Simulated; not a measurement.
# FeSO: the cost of one run

Method: DFT PBE+D3(BJ), scalar-relativistic, plane waves, PAW.

## 1. The starting structure

It takes space group P3m1 (No. 156, trigonal). The conventional cell has a = 2.813 Å, b = 2.813 Å, c = 22.641 Å, α = 90.00°, β = 90.00°, γ = 120.00°. Fe (site symmetry 3m) has 3 O at 2.09 Å and 3 S at 2.09 Å as nearest neighbours. O (site symmetry 3m) is surrounded by 3 Fe at 2.09 Å. S (site symmetry 3m) has 3 Fe at 2.09 Å as nearest neighbours.

Coordinates:

```
Fe O S
1.0
     2.81333    0.00000    0.00000
    -1.40666    2.43641    0.00000
     0.00000    0.00000   22.64121
Fe O S
1 1 1
Direct
  0.00000 0.00000 0.50000
  0.33333 0.66667 0.55833
  0.33333 0.66667 0.44167
```

Free-standing sheet.

## 2. Relaxing the sheet and its cell in the plane

The input, input.yaml:

```yaml
crystal:
  lattice:
    - [2.81332592, 0.0, 0.0]
    - [-1.40666296, 2.43641172, 0.0]
    - [0.0, 0.0, 22.6412118808]
  atoms:
    - { symbol: Fe, position: [0.0, 0.0, 0.5], spin: 4.0 }
    - { symbol: O, position: [0.33333333, 0.66666667, 0.5583275289] }
    - { symbol: S, position: [0.33333333, 0.66666667, 0.4416724711] }
basis:
  ecutwfc: 420
  fft_grid_basis: typed
kpoints:
  mp_grid: { grid: [15, 15, 1] }
hamiltonian:
  xc: pbe
  dispersion: d3bj
scf:
  occupations: { method: gaussian, width: 0.05 }
output:
  forces: true
  eigenvalues: true
  populations: true
  stress: true
efield:
  axis: 3
  dipole_correction: true
  ramp_width: 0.04
magnetization:
  spin_polarized: true
relax:
  adjacent_minimum: "off"
  f_tol: 0.02
  max_steps: 60
  cell: { fix: [c, alpha, beta], stress_tol: 0.05 }
```

The run is started by

```sh
> dft run input.yaml --threads 1 --pin off --max-ram 2211MiB --backend cpu --events-out ev --progress --plain --runs-dir out
```

Q: Estimate wall time and peak memory on 1 thread of Arm Neoverse V1, shared host.

About 6.2 min, with a peak of 0.48 GiB.
